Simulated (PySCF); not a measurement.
**SnH2 (SMILES [H][Sn][H]) at CISD/STO-3G**

What is the vertical singlet–triplet gap of SnH2 at CISD/STO-3G? The job is set up through a Python script.

Program for the calculation: PySCF 2.14.0.

10 further runs of the same task are left out: 1 that didn't finish, 9 set aside as unsound or not needed.

## 1. Starting point

SnH2: 3 atoms, total charge 0, spin state singlet. As SMILES, `[H][Sn][H]`. The shape comes from GFN2-xTB, which is rough for such elements, and wasn't checked as a minimum.

Bond lengths: Sn1–H2 1.800 Å, Sn1–H3 1.800 Å. Angles: H2–Sn1–H3 87.0°.

## 2. A single-point energy at CISD/STO-3G

File run.py:

```python
# SnH2
from pyscf import gto, ci

mol = gto.M(
    atom='Sn 0.005160 -0.008860 -0.870070; H 1.236480 -0.017770 0.442810; H -1.241640 0.026630 0.427260',
    basis='sto-3g',
    charge=0,
    max_memory=1860,
    verbose=3,
)

myscf = mol.RHF()
myscf.conv_tol = 1e-10
myscf.kernel()
if not myscf.converged:
    myscf = myscf.newton().run(myscf.mo_coeff, myscf.mo_occ)

cisd = ci.CISD(myscf, frozen=18)
cisd.kernel()
etot = cisd.e_tot
print(f'total energy: {etot:.8f} hartree')
```

Launch:

```bash
$ OMP_NUM_THREADS=1 python run.py
```

The program printed:

```text
converged SCF energy = -5964.37265710648
E(RCISD) = -5964.423846593064  E_corr = -0.05118948658070981
total energy: -5964.42384659 hartree
```

It took 0.44 s on 1 thread of AMD EPYC 9R45 (Zen 5), shared host; peak memory 0.12 GiB.

## 3. The triplet

File calc.py:

```python
from pyscf import gto, ci

system = gto.M(
    atom='''
Sn     0.009751    -0.016743    -1.644194
H      2.336609    -0.033580     0.836790
H     -2.346360     0.050323     0.807404
''',
    verbose=4,
    unit='bohr',
    spin=2,
    charge=0,
    basis='sto-3g',
    max_memory=1860,
)

hf = system.UHF()
hf.conv_tol = 1e-10
hf.kernel()
if not hf.converged:
    hf = hf.newton().run(hf.mo_coeff, hf.mo_occ)

cisd = ci.CISD(hf, frozen=18)
cisd.kernel()
e_final = cisd.e_tot
print('Final energy', e_final)
```

Launch:

```bash
$ OMP_NUM_THREADS=1 python calc.py
```

The program printed:

```text
PySCF version 2.14.0

[INPUT] num. atoms = 3
[INPUT] num. electrons = 52
[INPUT] charge = 0
[INPUT] spin (= nelec alpha-beta = 2S) = 2
[INPUT] symmetry False subgroup None
[INPUT] Mole.unit = bohr
[INPUT] Symbol           X                Y                Z      unit          X                Y                Z       unit  Magmom
[INPUT]  1 Sn     0.005160006984  -0.008860014042  -0.870069995131 AA    0.009751000000  -0.016743000000  -1.644194000000 Bohr   0.0
[INPUT]  2 H      1.236480233631  -0.017769770743   0.442810198326 AA    2.336609000000  -0.033580000000   0.836790000000 Bohr   0.0
[INPUT]  3 H     -1.241640240614   0.026629784785   0.427259796806 AA   -2.346360000000   0.050323000000   0.807404000000 Bohr   0.0

nuclear repulsion = 29.6151434642835
number of shells = 13
number of NR pGTOs = 87
number of NR cGTOs = 29
basis = sto-3g
ecp = {}

******** <class 'pyscf.scf.uhf.UHF'> ********
method = UHF
initial guess = minao
damping factor = 0
level_shift factor = 0
DIIS = <class 'pyscf.scf.diis.CDIIS'>
diis_start_cycle = 1
diis_space = 8
diis_damp = 0
SCF conv_tol = 1e-10
SCF conv_tol_grad = None
SCF max_cycles = 50
direct_scf = True
direct_scf_tol = 1e-13
number electrons alpha = 27  beta = 25
Set gradient conv threshold to 1e-05
init E= -5947.0772282853
[... the frontier-level lines of each cycle are left out ...]


cycle= 1 E= -5964.30021304894  delta_E= -17.2  |g|= 0.206  |ddm|=  1.6
cycle= 2 E= -5964.34300674942  delta_E= -0.0428  |g|= 0.0323  |ddm|= 0.411
cycle= 3 E= -5964.34542629792  delta_E= -0.00242  |g|= 0.0171  |ddm|= 0.0917
cycle= 4 E= -5964.34648640612  delta_E= -0.00106  |g|= 0.0104  |ddm|= 0.072
cycle= 5 E= -5964.34709992589  delta_E= -0.000614  |g|= 0.00476  |ddm|= 0.0755
cycle= 6 E= -5964.34723955106  delta_E= -0.00014  |g|= 0.000439  |ddm|= 0.0552
cycle= 7 E= -5964.34723997022  delta_E= -4.19e-07  |g|= 7.26e-05  |ddm|= 0.00175
cycle= 8 E= -5964.34723997915  delta_E= -8.93e-09  |g|= 1.65e-05  |ddm|= 0.00026
cycle= 9 E= -5964.34723997966  delta_E= -5.1e-10  |g|= 2.28e-06  |ddm|= 5.84e-05
cycle= 10 E= -5964.34723997968  delta_E= -1.73e-11  |g|= 9.47e-07  |ddm|= 6.79e-06
Extra cycle  E= -5964.34723997968  delta_E= -3.64e-12  |g|= 6.93e-07  |ddm|= 2.42e-06
converged SCF energy = -5964.34723997968  <S^2> = 2.0148083  2S+1 = 3.009856

******** <class 'pyscf.ci.ucisd.UCISD'> ********
CISD nocc = (np.int64(9), np.int64(7)), nmo = (11, 11)
frozen orbitals 18
max_cycle = 50
direct = 0
conv_tol = 1e-09
max_cycle = 50
max_space = 12
lindep = 0
nroots = 1
Init t2, MP2 energy = -0.025456749687508
UCISD converged
E(UCISD) = -5964.389322243301  E_corr = -0.04208226361952347
Final energy -5964.389322243301
```

It took 0.48 s on 1 thread of AMD EPYC 9R45 (Zen 5), shared host; peak memory 0.12 GiB.

## 4. Results

At CISD/STO-3G, 18 core orbitals frozen:

```
                                                           quantity           value
                                              singlet: total energy  -5964.42385 Eh
                      singlet: dipole moment (Hartree–Fock density)          0.08 D
                       singlet: HOMO energy (Hartree–Fock orbitals)        -5.11 eV
                       singlet: LUMO energy (Hartree–Fock orbitals)         4.51 eV
                     singlet: HOMO–LUMO gap (Hartree–Fock orbitals)         9.62 eV
              singlet: correlation energy (18 core orbitals frozen)       -51.2 mEh
                                              triplet: total energy  -5964.38932 Eh
                      triplet: dipole moment (Hartree–Fock density)          2.44 D
triplet: HOMO energy (Hartree–Fock orbitals) (highest over α and β)        -4.45 eV
 triplet: LUMO energy (Hartree–Fock orbitals) (lowest over α and β)         3.87 eV
              triplet: correlation energy (18 core orbitals frozen)       -42.1 mEh
                         triplet: ⟨S²⟩ of the reference determinant           2.015
                   vertical energy of the triplet above the singlet        0.939 eV
```

What this shows: At this shape the triplet lies 0.94 eV (90.6 kJ/mol) above the singlet. In a minimal basis such a difference can be off by several eV, whatever the method. Relativity is left out (singlet) although the molecule holds a heavy atom. Mulliken charges (triplet) of the mean-field density run from -0.17 on H2 to +0.35 on Sn1. Relativity is left out (triplet) although the molecule holds a heavy atom.
